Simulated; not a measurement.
# AlClH4O2S: two geometries relaxed, part 2 of 2

Are the two ends of the reaction (ligand exchange) separate minima, and which lies lower? Each is relaxed from a guess. Meant to form: Al1–S7, H9–Cl2; to break: Al1–Cl2, H9–S7. The start is a guess near the saddle point, from which both ends are pulled out.

RKS PBE/def2-SVP. Earlier steps stand in the parts before.

### Step 4. A restrained relaxation towards end B

Springs on the bonds that form and break draw the guess towards this end; the thresholds are loose.

input.yaml

```yaml
crystal:
  periodic: [false, false, false]
  atoms:
    - { symbol: Al, position_ang: [0.0, 0.0, 0.0] }
    - { symbol: Cl, position_ang: [0.0, 0.0, 2.58] }
    - { symbol: O, position_ang: [1.5415, 0.0, -0.89] }
    - { symbol: H, position_ang: [1.8414, -0.9519, -1.0449] }
    - { symbol: O, position_ang: [-1.5415, 0.0, -0.89] }
    - { symbol: H, position_ang: [-2.0512, -0.8467, -0.6815] }
    - { symbol: S, position_ang: [0.1147, 2.4267, 0.8072] }
    - { symbol: H, position_ang: [0.6673, 2.4659, 2.093] }
    - { symbol: H, position_ang: [0.069, 1.4593, 2.0709] }
basis:
  gaussian: { orbitals: def2-SVP }
hamiltonian:
  xc: pbe
relax:
  f_tol: 0.15
  max_steps: 25
  restrain:
    - { distance: [0, 6], at: 2.26, k: 30.0 }
    - { distance: [8, 1], at: 1.37, k: 30.0 }
    - { distance: [0, 1], at: 3.43, k: 30.0 }
    - { distance: [8, 6], at: 2.6, k: 30.0 }
output:
  orbitals: {}
```

The run is started by

```
> dft run input.yaml --threads 2 --pin off --max-ram 3072MiB --backend cpu --events-out ev --progress --plain --runs-dir out
```

What it wrote:

```text
Warning: RAYON_NUM_THREADS=2 ignored (pool sized by the plan → 2); use --threads N
The last accepted step is kept in <dir> (removed where the run ends without a failure and the disk answers)
Engine: dft, aarch64-unknown-linux-gnu
Functional definition: PBE
  parameter kappa = 0.804
  parameter beta = 0.06672455060314922
  exchange = pbe_x(kappa = kappa, mu = beta*pi^2/3)
  correlation = pbe_c(beta = beta)
1111 factors; their error is unknown
mean field evaluation 1: about -34073.5880 eV, gradient 8.2e1 eV
mean field evaluation 2: about -33940.1492 eV, gradient 2.3e2 eV
mean field evaluation 4: about -34085.2008 eV, gradient 1.9e1 eV
mean field evaluation 8: about -34086.1620 eV, gradient 2.8e-1 eV
mean field evaluation 16: about -34086.1053 eV, gradient 5.7e-4 eV
mean field -34086.10531758 eV, -1252.6412660292 hartree, gradient 4.7e-5 eV, S^2 0.000000; 0 other end points of the search recorded, 0 dependent functions left out
the calculation of the forces begins
reference -34086.10535614 eV, -1252.6412674461 hartree; 33, 33 occupied and 69, 69 virtual orbitals, 1111 factors
relax step   1: F+E_penalty+E_count = -34086.10531758 eV  Δ(F+E_penalty+E_count) = +0.000e0 eV  max|allowed force component| = 2.584e0 eV/Å  E_restraint = 27.89486107 eV  max|allowed force component, restraints' pulls added| = 2.721e1 eV/Å  Δτ_max = 0.0000 Å  (28 SCF iters, accepted)
  distance Al 0 - S 6 = 2.5600 Å
  distance H 8 - Cl 1 = 1.5471 Å
  distance Al 0 - Cl 1 = 2.5800 Å
  distance H 8 - S 6 = 1.5921 Å
these checks for a lower state are left out or cut short: starts, cluster_reference, orbital_swaps, neighbouring_geometries, increment
1111 factors; their error is unknown
mean field -34086.40539386 eV, -1252.6522936290 hartree, gradient 1.0e-5 eV, S^2 0.000000; 0 other end points of the search recorded, 0 dependent functions left out
the calculation of the forces begins
reference -34086.40543249 eV, -1252.6522950485 hartree; 33, 33 occupied and 69, 69 virtual orbitals, 1111 factors
relax step   2: F+E_penalty+E_count = -34086.40539386 eV  Δ(F+E_penalty+E_count) = -3.001e-1 eV  max|allowed force component| = 2.794e0 eV/Å  E_restraint = 12.17416418 eV  max|allowed force component, restraints' pulls added| = 1.727e1 eV/Å  Δτ_max = 0.1948 Å  (33 SCF iters, accepted)
  distance Al 0 - S 6 = 2.4959 Å
  distance H 8 - Cl 1 = 1.4515 Å
  distance Al 0 - Cl 1 = 2.8858 Å
  distance H 8 - S 6 = 1.9268 Å
these checks for a lower state are left out or cut short: starts, cluster_reference, orbital_swaps, neighbouring_geometries, increment
1111 factors; their error is unknown
mean field evaluation 32: about -34086.6167 eV, gradient 1.5e-5 eV
mean field -34086.61672005 eV, -1252.6600597233 hartree, gradient 9.3e-6 eV, S^2 0.000000; 0 other end points of the search recorded, 0 dependent functions left out
the calculation of the forces begins
reference -34086.61675855 eV, -1252.6600611380 hartree; 33, 33 occupied and 69, 69 virtual orbitals, 1111 factors
relax step   3: F+E_penalty+E_count = -34086.61672005 eV  Δ(F+E_penalty+E_count) = -2.113e-1 eV  max|allowed force component| = 2.845e0 eV/Å  E_restraint = 3.33814675 eV  max|allowed force component, restraints' pulls added| = 8.532e0 eV/Å  Δτ_max = 0.1948 Å  (33 SCF iters, accepted)
  distance Al 0 - S 6 = 2.3962 Å
  distance H 8 - Cl 1 = 1.3551 Å
  distance Al 0 - Cl 1 = 3.1449 Å
  distance H 8 - S 6 = 2.2500 Å
these checks for a lower state are left out or cut short: starts, cluster_reference, orbital_swaps, neighbouring_geometries, increment
1111 factors; their error is unknown
mean field -34087.06670911 eV, -1252.6765965162 hartree, gradient 1.5e-5 eV, S^2 0.000000; 0 other end points of the search recorded, 0 dependent functions left out
the calculation of the forces begins
reference -34087.06674754 eV, -1252.6765979284 hartree; 33, 33 occupied and 69, 69 virtual orbitals, 1111 factors
relax step   4: F+E_penalty+E_count = -34087.06670911 eV  Δ(F+E_penalty+E_count) = -4.500e-1 eV  max|allowed force component| = 2.526e0 eV/Å  E_restraint = 0.14656955 eV  max|allowed force component, restraints' pulls added| = 2.526e0 eV/Å  Δτ_max = 0.1945 Å  (34 SCF iters, accepted)
  distance Al 0 - S 6 = 2.2755 Å
  distance H 8 - Cl 1 = 1.3242 Å
  distance Al 0 - Cl 1 = 3.3840 Å
  distance H 8 - S 6 = 2.5271 Å
these checks for a lower state are left out or cut short: starts, cluster_reference, orbital_swaps, neighbouring_geometries, increment
1111 factors; their error is unknown
mean field -34087.46031532 eV, -1252.6910612774 hartree, gradient 7.9e-5 eV, S^2 0.000000; 0 other end points of the search recorded, 0 dependent functions left out
the calculation of the forces begins
reference -34087.46035351 eV, -1252.6910626810 hartree; 33, 33 occupied and 69, 69 virtual orbitals, 1111 factors
relax step   5: F+E_penalty+E_count = -34087.46031532 eV  Δ(F+E_penalty+E_count) = -3.936e-1 eV  max|allowed force component| = 1.503e0 eV/Å  E_restraint = 0.00952067 eV  max|allowed force component, restraints' pulls added| = 1.940e0 eV/Å  Δτ_max = 0.1945 Å  (30 SCF iters, accepted)
  distance Al 0 - S 6 = 2.2537 Å
  distance H 8 - Cl 1 = 1.3615 Å
  distance Al 0 - Cl 1 = 3.4409 Å
  distance H 8 - S 6 = 2.6201 Å
these checks for a lower state are left out or cut short: starts, cluster_reference, orbital_swaps, neighbouring_geometries, increment
1111 factors; their error is unknown
mean field -34087.63459034 eV, -1252.6974657665 hartree, gradient 1.2e-5 eV, S^2 0.000000; 0 other end points of the search recorded, 0 dependent functions left out
the calculation of the forces begins
reference -34087.63462829 eV, -1252.6974671610 hartree; 33, 33 occupied and 69, 69 virtual orbitals, 1111 factors
relax step   6: F+E_penalty+E_count = -34087.63459034 eV  Δ(F+E_penalty+E_count) = -1.743e-1 eV  max|allowed force component| = 1.039e0 eV/Å  E_restraint = 0.00667934 eV  max|allowed force component, restraints' pulls added| = 1.062e0 eV/Å  Δτ_max = 0.1947 Å  (29 SCF iters, accepted)
  distance Al 0 - S 6 = 2.2512 Å
  distance H 8 - Cl 1 = 1.3591 Å
  distance Al 0 - Cl 1 = 3.4349 Å
  distance H 8 - S 6 = 2.6150 Å
these checks for a lower state are left out or cut short: starts, cluster_reference, orbital_swaps, neighbouring_geometries, increment
1111 factors; their error is unknown
mean field -34087.75586047 eV, -1252.7019223617 hartree, gradient 1.6e-5 eV, S^2 0.000000; 0 other end points of the search recorded, 0 dependent functions left out
the calculation of the forces begins
reference -34087.75589837 eV, -1252.7019237542 hartree; 33, 33 occupied and 69, 69 virtual orbitals, 1111 factors
relax step   7: F+E_penalty+E_count = -34087.75586047 eV  Δ(F+E_penalty+E_count) = -1.213e-1 eV  max|allowed force component| = 9.085e-1 eV/Å  E_restraint = 0.00555626 eV  max|allowed force component, restraints' pulls added| = 6.317e-1 eV/Å  Δτ_max = 0.1969 Å  (29 SCF iters, accepted)
  distance Al 0 - S 6 = 2.2520 Å
  distance H 8 - Cl 1 = 1.3551 Å
  distance Al 0 - Cl 1 = 3.4226 Å
  distance H 8 - S 6 = 2.5944 Å
these checks for a lower state are left out or cut short: starts, cluster_reference, orbital_swaps, neighbouring_geometries, increment
1111 factors; their error is unknown
mean field evaluation 64: about -34087.6505 eV, gradient 8.3e0 eV
mean field -34087.84420516 eV, -1252.7051689688 hartree, gradient 1.3e-5 eV, S^2 0.000000; 0 other end points of the search recorded, 0 dependent functions left out
the calculation of the forces begins
reference -34087.84424327 eV, -1252.7051703696 hartree; 33, 33 occupied and 69, 69 virtual orbitals, 1111 factors
relax step   8: F+E_penalty+E_count = -34087.84420516 eV  Δ(F+E_penalty+E_count) = -8.834e-2 eV  max|allowed force component| = 8.577e-1 eV/Å  E_restraint = 0.00818092 eV  max|allowed force component, restraints' pulls added| = 3.760e-1 eV/Å  Δτ_max = 0.2000 Å  (29 SCF iters, accepted)
  distance Al 0 - S 6 = 2.2499 Å
  distance H 8 - Cl 1 = 1.3513 Å
  distance Al 0 - Cl 1 = 3.4243 Å
  distance H 8 - S 6 = 2.5921 Å
these checks for a lower state are left out or cut short: starts, cluster_reference, orbital_swaps, neighbouring_geometries, increment
1111 factors; their error is unknown
mean field -34087.90930647 eV, -1252.7075613978 hartree, gradient 1.1e-5 eV, S^2 0.000000; 0 other end points of the search recorded, 0 dependent functions left out
the calculation of the forces begins
reference -34087.90934481 eV, -1252.7075628069 hartree; 33, 33 occupied and 69, 69 virtual orbitals, 1111 factors
relax step   9: F+E_penalty+E_count = -34087.90930647 eV  Δ(F+E_penalty+E_count) = -6.510e-2 eV  max|allowed force component| = 7.417e-1 eV/Å  E_restraint = 0.01183270 eV  max|allowed force component, restraints' pulls added| = 2.280e-1 eV/Å  Δτ_max = 0.2000 Å  (29 SCF iters, accepted)
  distance Al 0 - S 6 = 2.2477 Å
  distance H 8 - Cl 1 = 1.3459 Å
  distance Al 0 - Cl 1 = 3.4260 Å
  distance H 8 - S 6 = 2.5936 Å
these checks for a lower state are left out or cut short: starts, cluster_reference, orbital_swaps, neighbouring_geometries, increment
1111 factors; their error is unknown
mean field -34087.93263084 eV, -1252.7084185527 hartree, gradient 8.2e-6 eV, S^2 0.000000; 0 other end points of the search recorded, 0 dependent functions left out
the calculation of the forces begins
reference -34087.93266934 eV, -1252.7084199674 hartree; 33, 33 occupied and 69, 69 virtual orbitals, 1111 factors
relax step  10: F+E_penalty+E_count = -34087.93263084 eV  Δ(F+E_penalty+E_count) = -2.332e-2 eV  max|allowed force component| = 7.741e-1 eV/Å  E_restraint = 0.01155652 eV  max|allowed force component, restraints' pulls added| = 2.503e-1 eV/Å  Δτ_max = 0.2000 Å  (29 SCF iters, accepted)
  distance Al 0 - S 6 = 2.2472 Å
  distance H 8 - Cl 1 = 1.3466 Å
  distance Al 0 - Cl 1 = 3.4257 Å
  distance H 8 - S 6 = 2.5938 Å
these checks for a lower state are left out or cut short: starts, cluster_reference, orbital_swaps, neighbouring_geometries, increment
1111 factors; their error is unknown
mean field -34087.94345624 eV, -1252.7088163788 hartree, gradient 2.4e-5 eV, S^2 0.000000; 0 other end points of the search recorded, 0 dependent functions left out
the calculation of the forces begins
reference -34087.94349509 eV, -1252.7088178067 hartree; 33, 33 occupied and 69, 69 virtual orbitals, 1111 factors
relax step  11: F+E_penalty+E_count = -34087.94345624 eV  Δ(F+E_penalty+E_count) = -1.083e-2 eV  max|allowed force component| = 7.448e-1 eV/Å  E_restraint = 0.01272783 eV  max|allowed force component, restraints' pulls added| = 1.213e-1 eV/Å  Δτ_max = 0.2000 Å  (29 SCF iters, accepted)
  distance Al 0 - S 6 = 2.2455 Å
  distance H 8 - Cl 1 = 1.3454 Å
  distance Al 0 - Cl 1 = 3.4257 Å
  distance H 8 - S 6 = 2.5962 Å
1111 factors; their error is unknown
mean field evaluation 96: about -34087.2888 eV, gradient 1.6e1 eV
mean field -34087.94345624 eV, -1252.7088163788 hartree, gradient 2.4e-5 eV, S^2 0.000000; 1 other end points of the search recorded, 0 dependent functions left out
the calculation of the forces begins
reference -34087.94349509 eV, -1252.7088178067 hartree; 33, 33 occupied and 69, 69 virtual orbitals, 1111 factors
Total energy: -34087.94349509 eV, -1252.7088178067 hartree
Atom 0 at    -0.058275     0.589962    -0.198546 Å, force    -0.001092     0.356390     0.310919 eV/Å
Atom 1 at    -0.150860    -0.372506     3.087832 Å, force    -0.112383     0.744843    -0.344604 eV/Å
Atom 2 at     1.516014     0.002804    -0.525551 Å, force     0.009888    -0.035593    -0.028364 eV/Å
Atom 3 at     1.711011    -0.853259    -0.935534 Å, force     0.019050    -0.011828    -0.003431 eV/Å
Atom 4 at    -1.580053    -0.016800    -0.686644 Å, force     0.006964    -0.004809     0.031400 eV/Å
Atom 5 at    -1.778128    -0.928905    -0.947188 Å, force     0.010135     0.035955     0.005842 eV/Å
Atom 6 at    -0.052215     2.616206     0.769192 Å, force     0.040609    -0.494360    -0.100021 eV/Å
Atom 7 at     1.317453     2.602343     0.765815 Å, force    -0.121312     0.007245     0.039070 eV/Å
Atom 8 at    -0.283747     0.913453     2.715324 Å, force     0.148141    -0.597844     0.089189 eV/Å
Dipole moment:     0.145737    -0.432139    -0.319661 e Å
```

Run time: 22 s. Hardware: 2 threads of Arm Neoverse V2, shared host; peak memory 0.15 GiB.

The steps of the relaxation:

| step | energy from step 1 (eV) | largest force component (eV/Å) |
| --- | --- | --- |
| 1 | 0.0000 | 2.5837 |
| 2 | -0.3001 | 2.7942 |
| 3 | -0.5114 | 2.8453 |
| 4 | -0.9614 | 2.5260 |
| 5 | -1.3550 | 1.5029 |
| 6 | -1.5293 | 1.0390 |
| 7 | -1.6505 | 0.9085 |
| 8 | -1.7389 | 0.8577 |
| 9 | -1.8040 | 0.7417 |
| 10 | -1.8273 | 0.7741 |
| 11 | -1.8381 | 0.7448 |

Step 1 is the start. Energies and forces in the table leave out the springs, which the log lists apart; the run stops on the force with the springs' pull added.

After: Bond lengths: Al1–O3 1.712 Å, O3–H4 0.969 Å, Al1–O5 1.709 Å, O5–H6 0.969 Å, Al1–S7 2.245 Å, S7–H8 1.370 Å, Cl2–H9 1.345 Å. Angles: Al1–O3–H4 124.7°, O3–Al1–O5 130.0°, O3–Al1–S7 112.9°, O5–Al1–S7 116.5°, Al1–O5–H6 126.4°, Al1–S7–H8 89.6°.

Pairs that crossed the distance rule for bonds on the way: moved apart Al1–Cl2, S7–H9.

### Step 5. End point B

It starts where the restrained run ended.

input.yaml

```yaml
crystal:
  periodic: [false, false, false]
  atoms:
    - { symbol: Al, position_ang: [-0.058275, 0.589962, -0.198546] }
    - { symbol: Cl, position_ang: [-0.15086, -0.372506, 3.087832] }
    - { symbol: O, position_ang: [1.516014, 0.002804, -0.525551] }
    - { symbol: H, position_ang: [1.711011, -0.853259, -0.935534] }
    - { symbol: O, position_ang: [-1.580053, -0.0168, -0.686644] }
    - { symbol: H, position_ang: [-1.778128, -0.928905, -0.947188] }
    - { symbol: S, position_ang: [-0.052215, 2.616206, 0.769192] }
    - { symbol: H, position_ang: [1.317453, 2.602343, 0.765815] }
    - { symbol: H, position_ang: [-0.283747, 0.913453, 2.715324] }
basis:
  gaussian: { orbitals: def2-SVP }
hamiltonian:
  xc: pbe
relax:
  f_tol: 0.03
  max_steps: 50
```

The run is started by

```
> dft run input.yaml --threads 2 --pin off --max-ram 3072MiB --backend cpu --events-out ev --progress --plain --runs-dir out
```

What it wrote, cut to the lines that bear on the results:

```text
Warning: RAYON_NUM_THREADS=2 ignored (pool sized by the plan → 2); use --threads N
[...]
[... 1 set-up line as earlier in the session ...]
[...]
1111 factors; their error is unknown
[...]
mean field -34087.94345482 eV, -1252.7088163267 hartree, gradient 1.4e-5 eV, S^2 0.000000; 0 other end points of the search recorded, 0 dependent functions left out
[...]
reference -34087.94349301 eV, -1252.7088177303 hartree; 33, 33 occupied and 69, 69 virtual orbitals, 1111 factors
relax step   1: F+E_penalty+E_count = -34087.94345482 eV  Δ(F+E_penalty+E_count) = +0.000e0 eV  max|allowed force component| = 7.449e-1 eV/Å  Δτ_max = 0.0000 Å  (28 SCF iters, accepted)
[...]
relax step   4: F+E_penalty+E_count = -34088.10342606 eV  Δ(F+E_penalty+E_count) = -2.213e-2 eV  max|allowed force component| = 8.726e-1 eV/Å  Δτ_max = 0.1964 Å  (28 SCF iters, accepted)
[...]
relax step   7: F+E_penalty+E_count = -34088.17141691 eV  Δ(F+E_penalty+E_count) = -3.189e-2 eV  max|allowed force component| = 4.639e-1 eV/Å  Δτ_max = 0.1199 Å  (28 SCF iters, accepted)
[...]
relax step  10: F+E_penalty+E_count = -34088.53325930 eV  Δ(F+E_penalty+E_count) = -1.452e-1 eV  max|allowed force component| = 1.191e0 eV/Å  Δτ_max = 0.1997 Å  (32 SCF iters, accepted)
[...]
relax step  13: F+E_penalty+E_count = -34088.75854917 eV  Δ(F+E_penalty+E_count) = -7.529e-2 eV  max|allowed force component| = 2.969e-1 eV/Å  Δτ_max = 0.1496 Å  (33 SCF iters, accepted)
[...]
relax step  14: F+E_penalty+E_count = -34088.76104809 eV  Δ(F+E_penalty+E_count) = -2.499e-3 eV  max|allowed force component| = 3.820e-1 eV/Å  Δτ_max = 0.2000 Å  (28 SCF iters, accepted)
[...]
relax step  15: F+E_penalty+E_count = -34088.79004310 eV  Δ(F+E_penalty+E_count) = -2.900e-2 eV  max|allowed force component| = 2.842e-1 eV/Å  Δτ_max = 0.1997 Å  (33 SCF iters, accepted)
[...]
1111 factors; their error is unknown
```

### Step 6. The log goes on: end point B relaxed

Output, continued, cut to the lines that bear on the results:

```text
mean field -34088.80707808 eV, -1252.7405538962 hartree, gradient 2.0e-5 eV, S^2 0.000000; 0 other end points of the search recorded, 0 dependent functions left out
[...]
reference -34088.80711593 eV, -1252.7405552870 hartree; 33, 33 occupied and 69, 69 virtual orbitals, 1111 factors
relax step  16: F+E_penalty+E_count = -34088.80707808 eV  Δ(F+E_penalty+E_count) = -1.703e-2 eV  max|allowed force component| = 1.384e-1 eV/Å  Δτ_max = 0.1462 Å  (28 SCF iters, accepted)
[...]
relax step  18: F+E_penalty+E_count = -34088.81962166 eV  Δ(F+E_penalty+E_count) = -7.007e-3 eV  max|allowed force component| = 1.372e-1 eV/Å  Δτ_max = 0.0884 Å  (28 SCF iters, accepted)
[...]
relax step  20: F+E_penalty+E_count = -34088.83305206 eV  Δ(F+E_penalty+E_count) = -1.105e-2 eV  max|allowed force component| = 9.900e-2 eV/Å  Δτ_max = 0.1538 Å  (28 SCF iters, accepted)
[...]
Total energy: -34088.83818210 eV, -1252.7416969478 hartree
Atom 0 at    -0.141323    -0.045108     0.357388 Å, force     0.004237    -0.004036     0.007181 eV/Å
Atom 1 at    -0.412339    -0.971549     2.270888 Å, force     0.000502     0.000396     0.002700 eV/Å
Atom 2 at     1.488403     0.264606    -0.186612 Å, force    -0.003774    -0.005129    -0.002004 eV/Å
Atom 3 at     1.964937    -0.374604    -0.739935 Å, force     0.002646     0.004518    -0.000423 eV/Å
Atom 4 at    -1.331353    -0.303066    -0.861451 Å, force    -0.005521     0.000174    -0.002117 eV/Å
Atom 5 at    -2.192213    -0.690120    -0.638619 Å, force     0.002936     0.003367    -0.003248 eV/Å
Atom 6 at    -0.129796     2.408012     1.035847 Å, force     0.007834    -0.003659     0.009851 eV/Å
Atom 7 at     1.121993     2.176571     0.507012 Å, force    -0.004499     0.001459     0.000737 eV/Å
Atom 8 at     0.272892     2.088557     2.300181 Å, force    -0.004360     0.002910    -0.012676 eV/Å
Dipole moment:     0.117006     0.383155     0.039732 e Å
```

Run time: 47 s. Hardware: 2 threads of Arm Neoverse V2, shared host; peak memory 0.15 GiB.

Relaxation path:

| step | energy from step 1 (eV) | largest force component (eV/Å) |
| --- | --- | --- |
| 1 | 0.0000 | 0.7449 |
| 2 | -0.0918 | 0.1399 |
| 3 | -0.1378 | 0.3902 |
| 4 | -0.1600 | 0.8726 |
| 5 | -0.1812 | 0.5496 |
| 6 | -0.1961 | 0.4032 |
| 7 | -0.2280 | 0.4639 |
| 8 | -0.3218 | 0.8241 |
| 9 | -0.4446 | 0.8122 |
| 10 | -0.5898 | 1.1913 |
| 11 | -0.6863 | 1.0836 |
| 12 | -0.7398 | 0.9892 |
| 13 | -0.8151 | 0.2969 |
| 14 | -0.8176 | 0.3820 |
| 15 | -0.8466 | 0.2842 |
| 16 | -0.8636 | 0.1384 |
| 17 | -0.8692 | 0.1407 |
| 18 | -0.8762 | 0.1372 |
| 19 | -0.8785 | 0.3585 |
| 20 | -0.8896 | 0.0990 |
| 21 | -0.8915 | 0.1175 |
| 22 | -0.8928 | 0.1376 |
| 23 | -0.8942 | 0.0771 |
| 24 | -0.8946 | 0.0419 |
| 25 | -0.8947 | 0.0127 |

Step 1 is the start.

After: Bond lengths: Al1–Cl2 2.143 Å, Al1–O3 1.746 Å, O3–H4 0.970 Å, Al1–O5 1.723 Å, O5–H6 0.970 Å, Al1–S7 2.545 Å, S7–H8 1.378 Å, S7–H9 1.365 Å. Angles: Cl2–Al1–O3 118.2°, Cl2–Al1–O5 118.7°, Cl2–Al1–S7 100.3°, O3–Al1–O5 116.8°, O3–Al1–S7 84.7°, O5–Al1–S7 109.6°, Al1–O3–H4 121.3°, Al1–O5–H6 120.7°, Al1–S7–H8 74.9°, Al1–S7–H9 91.3°, H8–S7–H9 92.8°.

Pairs that crossed the distance rule for bonds on the way: came closer Al1–Cl2, S7–H9; moved apart Cl2–H9.

### Step 7. Results

This closing draws on all 2 parts.

```
                           quantity                     value
                              end A  17 moves, 0.498 eV lower
                              end B  24 moves, 0.895 eV lower
largest difference between the ends                    0.01 Å
            end B relative to end A                 +0.000 eV
```

In words: Both starts fell into the same minimum (no atom differs by more than 0.01 Å), so from this start no second minimum was found and no band was run; another arrangement could still be one.
